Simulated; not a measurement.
# CH₈OSn (built from SMILES C.[OH][SnH3]): search for a transition state

Aim: find the saddle point of a four-centre ligand exchange that is to form Sn1–C7, O2–H6 and break Sn1–O2, H6–C7, prove it by its vibrations, and relax downhill on both sides to see what it joins.

Method: PBE0-D4, def2-SVP first, then def2-TZVP; program: unnamed code, Gaussian basis.

143 further runs of the same task are left out: 143 set aside as unsound or not needed.

### Step 1. Starting geometry

The guess: 11 atoms, charge 0, spin multiplicity 1.

Atoms are counted from 1 here; the program's logs count them from 0.

Bond lengths: Sn1–O2 2.354 Å, Sn1–H3 1.745 Å, Sn1–H4 1.713 Å, Sn1–H5 1.710 Å, Sn1–C7 2.581 Å, O2–H6 1.217 Å, O2–H8 0.959 Å, C7–H9 1.092 Å, C7–H10 1.089 Å, C7–H11 1.085 Å. Angles: O2–Sn1–H3 140.8°, O2–Sn1–H4 89.5°, O2–Sn1–H5 100.8°, O2–Sn1–C7 62.0°, H3–Sn1–H4 103.4°, H3–Sn1–H5 109.5°, H3–Sn1–C7 86.9°, H4–Sn1–H5 108.5°, H4–Sn1–C7 140.9°, H5–Sn1–C7 103.0°, Sn1–O2–H6 75.2°, Sn1–O2–H8 148.6°, H6–O2–H8 132.2°, Sn1–C7–H9 143.9°, Sn1–C7–H10 87.4°, Sn1–C7–H11 99.7°, H9–C7–H10 105.1°, H9–C7–H11 107.5° and more.

As a file:

| atom | x (Å) | y (Å) | z (Å) |
| --- | --- | --- | --- |
| Sn1 | -0.5562 | 1.2122 | 0.0577 |
| O2 | 0.2053 | -0.3965 | 1.5987 |
| H3 | -1.4709 | 1.3388 | -1.4224 |
| H4 | -1.6343 | 1.8158 | 1.2449 |
| H5 | 0.8013 | 2.2484 | -0.0190 |
| H6 | 0.4191 | -0.8867 | 0.5058 |
| C7 | 0.3626 | -1.0150 | -0.8676 |
| H8 | 0.5479 | -0.5954 | 2.4726 |
| H9 | 1.0577 | -1.8333 | -0.6681 |
| H10 | 0.8263 | -0.4358 | -1.6644 |
| H11 | -0.5589 | -1.4526 | -1.2381 |

Distances that are to change: Sn1–C7 2.58 Å, O2–H6 1.22 Å, Sn1–O2 2.35 Å, H6–C7 1.38 Å.

### Step 2. Constrained relaxation of the guess

Input file hold/in.yaml:

```yaml
crystal:
  periodic: [false, false, false]
  atoms:
    - {symbol: Sn, position_ang: [-0.556200, 1.212200, 0.057700]}
    - {symbol: O, position_ang: [0.205300, -0.396500, 1.598700]}
    - {symbol: H, position_ang: [-1.470900, 1.338800, -1.422400]}
    - {symbol: H, position_ang: [-1.634300, 1.815800, 1.244900]}
    - {symbol: H, position_ang: [0.801300, 2.248400, -0.019000]}
    - {symbol: H, position_ang: [0.419100, -0.886700, 0.505800]}
    - {symbol: C, position_ang: [0.362600, -1.015000, -0.867600]}
    - {symbol: H, position_ang: [0.547900, -0.595400, 2.472600]}
    - {symbol: H, position_ang: [1.057700, -1.833300, -0.668100]}
    - {symbol: H, position_ang: [0.826300, -0.435800, -1.664400]}
    - {symbol: H, position_ang: [-0.558900, -1.452600, -1.238100]}
basis:
  gaussian: {orbitals: def2-SVP}
hamiltonian: {xc: pbe0, dispersion: d4}
relax: {f_tol: 0.04, max_steps: 150, escape_saddle: false, constraints: [{distance: [0, 6]}, {distance: [1, 5]}, {distance: [0, 1]}, {distance: [5, 6]}]}
```

Command:

```bash
> dft run in.yaml --threads 4 --pin off --events-out ev --progress --plain --max-ram 9574MiB
```

The runs that follow: Force constants to start from; Saddle search in the small basis; Saddle search in triple zeta; Vibrations at the point found; Relaxing after a step of 0.30 Å one way along the mode; Relaxing after a step of 0.30 Å the other way along the mode.

Before running it: what results should come out? Wanted: imaginary mode; barrier from the start side; barrier from the end side; energy of the step; pairs that change; zero-point energy at the saddle.

**Answer**, as computed:

```
                       quantity                                                     value
                 imaginary mode                                                1259i cm⁻¹
    barrier from the start side                                              197.2 kJ/mol
      barrier from the end side                                              167.9 kJ/mol
             energy of the step                                              +29.2 kJ/mol
              pairs that change  Sn1–C7 formed, O2–H6 formed, Sn1–O2 broken, H6–C7 broken
zero-point energy at the saddle                                                  2.062 eV
```

In words: One imaginary mode, 1259i cm⁻¹, makes this a first-order saddle. The two relaxations end on the structures that were planned. At PBE0-D4/def2-TZVP the electronic barrier is 197.2 kJ/mol, about 80 kT at 298 K, and the step runs 29.2 kJ/mol uphill. The barrier is thin enough for tunnelling; the leading (Wigner) term alone is a factor of 2.5 at 298 K. A step off the saddle overshot and began above it in energy, so the link to its end is likely but not proven. The ends are the nearest minima, not always the lowest complexes.

Cost: 151 of the runs behind this (inputs of 3 to 11 atoms) needed 0.25 s to 5.3 min of wall time each (median 3.7 s), on 4 threads of Intel Xeon at 2.5 GHz. Of these: PBE0-D4/def2-SVP (5 runs, 11 atoms), 1.2 s to 4.5 min each; PBE0-D4/def2-TZVPP (7 runs, 3 to 11 atoms), 0.35 to 6 s each; PBE0-D4/def2-TZVP relaxation (4 runs, 3 to 8 atoms), 1.2 to 15 s each; PBE0-D4/def2-TZVP vibrational analysis (7 runs, 3 to 11 atoms), 1.4 s to 5.3 min each; PBE0-D4/def2-TZVP (2 runs, 11 atoms), 2.6 to 4.8 min each. The times give a sense of scale, and aren't a controlled comparison. The hosts were shared, so the times are rough. The program was a development build.
